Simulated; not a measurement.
# ZnCrC4N4: from a guess to a relaxed structure

Aim: relax a trial structure of ZnCrC4N4 and see where it ends.

Computed with an electronic-structure code (DFT PBE, scalar-relativistic, plane waves, PAW, unless a step's input says otherwise).

1 further run of the same task is left out (it didn't finish).

### Step 1. The starting structure

It takes space group P4/mmm (No. 123, tetragonal). Conventional cell: a = 7.237 Å, b = 7.237 Å, c = 3.588 Å, α = 90.00°, β = 90.00°, γ = 90.00°. Zn (site symmetry 4/mmm) has 4 C at 1.92 Å in its first shell of neighbours. Cr (site symmetry 4/mmm) is surrounded by 4 N at 2.03 Å. C (site symmetry m2m) has 1 N at 1.17 Å and 1 Zn at 1.92 Å in its first shell of neighbours. N (site symmetry m2m) has 1 C at 1.17 Å and 1 Cr at 2.03 Å in its first shell of neighbours.

Coordinates:

```
CELL_PARAMETERS angstrom
7.23653 0.00000 0.00000
0.00000 7.23653 0.00000
0.00000 0.00000 3.58760
ATOMIC_POSITIONS crystal
Zn 0.00000 0.00000 0.00000
Cr 0.50000 0.50000 0.00000
C 0.18732 0.81268 0.00000
C 0.81268 0.18732 0.00000
C 0.18732 0.18732 0.00000
C 0.81268 0.81268 0.00000
N 0.30164 0.69836 0.00000
N 0.69836 0.30164 0.00000
N 0.30164 0.30164 0.00000
N 0.69836 0.69836 0.00000
```

A structure generator made this guess: stacked square cyanide-bridged sheets (P4/mmm, No. 123). Its size is a rough estimate.

### Step 2. A first look at the guess

Contents of input.yaml:

```yaml
crystal:
  lattice:
    - [7.2365308, 0.0, 0.0]
    - [0.0, 7.2365308, 0.0]
    - [0.0, 0.0, 3.58759895]
  atoms:
    - { symbol: Zn, position: [0.0, 0.0, 0.0] }
    - { symbol: Cr, position: [0.5, 0.5, 0.0], spin: 3.0 }
    - { symbol: C, position: [0.18731679, 0.81268321, 0.0] }
    - { symbol: C, position: [0.81268321, 0.18731679, 0.0] }
    - { symbol: C, position: [0.18731679, 0.18731679, 0.0] }
    - { symbol: C, position: [0.81268321, 0.81268321, 0.0] }
    - { symbol: "N", position: [0.30164159, 0.69835841, 0.0] }
    - { symbol: "N", position: [0.69835841, 0.30164159, 0.0] }
    - { symbol: "N", position: [0.30164159, 0.30164159, 0.0] }
    - { symbol: "N", position: [0.69835841, 0.69835841, 0.0] }
basis:
  ecutwfc: 420
kpoints:
  mp_grid: { grid: [4, 4, 6] }
hamiltonian:
  xc: pbe
scf:
  occupations: { method: gaussian, width: 0.1 }
  lower_state_search: "off"
output:
  forces: true
  stress: true
  eigenvalues: true
  populations: true
magnetization:
  spin_polarized: true
```

Command:

```bash
$ dft run input.yaml --threads 1 --pin off --max-ram 2560MiB --backend cpu --events-out ev --progress --plain --runs-dir out
```

Output:

```text
[... 52 lines left out ...]
SCF 1 converged in 14 iterations: F = -9231.466359 eV  dr2 = 5.77e-9
SCF converged after 14 iterations
an eigenvalue changed by more than its tolerance at an iteration that met the thresholds in force, so the SCF went on 1 time: the last check found none over its tolerance
Magnetization: 3.9978 μB (32.9989 up, 29.0011 down)
Absolute magnetization: 4.4035 μB (∫|ρ↑−ρ↓|, with the PAW one-centre terms)
Spin contamination: 0.0292 ħ² per cell (⟨S²⟩ above its minimum at these occupations)
Per-site moments (μB) at R_I (Å): [(0.002678904464785583, 0.790762512050835), (2.8777058725271565, 0.8373749869299462), (0.02034409566079934, 0.4826250014091597), (0.020344095660799352, 0.4826250014091597), (0.02034409566079941, 0.48262500140916), (0.020344095660799345, 0.48262500140915954), (-0.024797198278429744, 0.4826250014091597), (-0.024797198278429806, 0.4826250014091597), (-0.02479719827842983, 0.48262500140916), (-0.024797198278429796, 0.48262500140915954)]
Free energy (F): -9231.466359 eV
Harris-Foulkes:  -9231.466359 eV  (|F-HF|=2.76e-9)
Internal energy: -9231.463419 eV  (E = F + TS)
E sigma→0 (E₀):  -9231.464889 eV
Entropy (-TS):   -0.002941 eV (-0.294 meV/atom)
Fermi energy:    1.806574 eV
--- Per-component energies (eV) ---
  E_band       = -661.907145
  E_kinetic    = 1330.150471
  E_local      = -7461.890506  (includes V_loc(G=0)·N_el)
  E_nonlocal   = 1000.133847
  E_hartree    = 2980.924892
  E_xc         = -696.169816
  E_vxc        = -754.640931  (∫ρ·V_xc dr)
  E_paw        = -3929.237540  (= ΣΔE_a)
  E_vpaw       = -737.505753  (= ΣTr[D̂ρ^β])
  E_aug_tail   = 0.000413  (compensation charges beyond the density's cutoff)
  E_ewald      = -2455.375181
  E_smearing   = -0.002941  (= −TS)
  E_closure    = 0.000000  (closes the sum)
  Σ components = -9231.466359   (vs F -9231.466359, Δ=0.00e0)
--- Forces (eV/Å), atoms counted from 1 ---
  atom   1  Zn    -0.00000000    -0.00000000     0.00000000
  atom   2  Cr     0.00000000     0.00000000     0.00000000
  atom   3  C      2.02540291    -2.02540291     0.00000000
  atom   4  C     -2.02540291     2.02540291     0.00000000
  atom   5  C      2.02540291     2.02540291     0.00000000
  atom   6  C     -2.02540291    -2.02540291     0.00000000
  atom   7  N      0.27377683    -0.27377683     0.00000000
  atom   8  N     -0.27377683     0.27377683     0.00000000
  atom   9  N      0.27377683     0.27377683     0.00000000
  atom  10  N     -0.27377683    -0.27377683     0.00000000
  max |Σ_I F_I| component: 3.89e-16 eV/Å
--- Stress (GPa, compression-positive) ---
        7.486840       0.000000       0.000000
        0.000000       7.486840       0.000000
        0.000000       0.000000       1.479822
  P = ⅓ Tr σ = 5.4845 GPa (54.845 kbar)
--- Band table (eV; the first three rows and the last of 48) ---
  k-point 0 ↑: bands = ["-71.0963", "-42.4736", "-42.4736", "-42.4172", "-16.2243", "-16.0467", "-16.0467", "-15.9696", "-7.9310", "-6.5305", "-5.7493", "-5.6221", "-5.6221", "-5.1416", "-5.0707", "-5.0707", "-4.9916", "-4.6673", "-3.0925", "-3.0080", "-3.0080", "-2.0768", "-1.9263", "-1.9263", "-1.8872", "-1.8872", "-1.5779", "-1.3367", "-0.0119", "0.5288", "0.9518", "0.9518", "1.1404", "4.1845", "4.7440", "5.0857", "6.2593", "6.2593", "6.3555", "6.9204", "6.9204", "7.2695", "7.8222"]
  k-point 1 ↑: bands = ["-71.0962", "-42.4735", "-42.4735", "-42.4197", "-16.2021", "-16.0276", "-16.0276", "-15.9525", "-7.8693", "-6.5180", "-5.7173", "-5.5722", "-5.5722", "-5.1327", "-5.0936", "-5.0936", "-4.9796", "-4.5575", "-3.0518", "-2.9730", "-2.9730", "-2.3811", "-2.1307", "-2.1307", "-1.8443", "-1.8443", "-1.7836", "-1.3179", "0.2798", "0.5469", "0.8686", "0.8686", "1.1998", "3.7819", "4.2068", "5.1457", "6.3152", "6.3152", "6.4961", "6.4961", "6.6997", "7.0353", "7.5653"]
  k-point 2 ↑: bands = ["-71.0960", "-42.4731", "-42.4731", "-42.4247", "-16.1571", "-15.9887", "-15.9887", "-15.9176", "-7.7434", "-6.4926", "-5.6488", "-5.4636", "-5.4636", "-5.1455", "-5.1455", "-5.1152", "-4.9548", "-4.2782", "-2.9669", "-2.9506", "-2.8868", "-2.8868", "-2.4996", "-2.4996", "-2.1592", "-1.7847", "-1.7847", "-1.2795", "0.5841", "0.6992", "0.6992", "0.9478", "1.3053", "2.4230", "4.2446", "5.2767", "5.8101", "5.8101", "6.1166", "6.4425", "6.4425", "6.6006", "7.8902"]
  k-point 23 ↓: bands = ["-67.5684", "-39.2218", "-39.2218", "-38.5042", "-16.0449", "-15.9828", "-15.9678", "-15.9678", "-7.4178", "-6.6559", "-5.4784", "-5.2461", "-5.2461", "-5.1629", "-5.1629", "-5.0578", "-4.8462", "-3.8028", "-3.1570", "-3.1570", "-2.8555", "-2.7415", "-2.6241", "-2.6241", "-2.3656", "-1.8095", "-1.3873", "-1.3873", "1.5921", "2.4793", "3.3837", "3.3837", "3.9300", "4.6998", "4.9588", "5.6895", "5.8358", "6.1891", "6.1891", "6.5362", "6.5362", "8.2634", "8.8618"]
--- Löwdin populations: 10 sites ---
  site symbol       q [e]    m [muB]
     0     Zn     10.5130     0.0000
     1     Cr     13.0446     3.7900
     2      C      4.2455     0.1004
     3      C      4.2455     0.1004
     4      C      4.2455     0.1004
     5      C      4.2455     0.1004
     6      N      5.2313    -0.0577
     7      N      5.2313    -0.0577
     8      N      5.2313    -0.0577
     9      N      5.2313    -0.0577
  spilling = 0.008631 (of n_electrons = 62.000000)
```

Run time: 22 s. Hardware: 1 thread of Intel Xeon Platinum 8488C (Sapphire Rapids), shared host; peak memory 0.66 GiB.

By site:

```csv
atom,moment in the atom's sphere (μB),Löwdin electrons
Zn1,0.00,10.51
Cr2,2.88,13.04
C3,0.02,4.25
C4,0.02,4.25
C5,0.02,4.25
C6,0.02,4.25
N7,-0.02,5.23
N8,-0.02,5.23
N9,-0.02,5.23
N10,-0.02,5.23
```

The Löwdin counts miss 0.54 of the 62 electrons, which the atomic orbitals do not span, so they are no charges.

The probe gives pressure 5.5 GPa, largest force 2.86 eV/Å, gap on this mesh none (metal). A cheap, loose relaxation comes first.

(Part 1 of 4 ends here.)
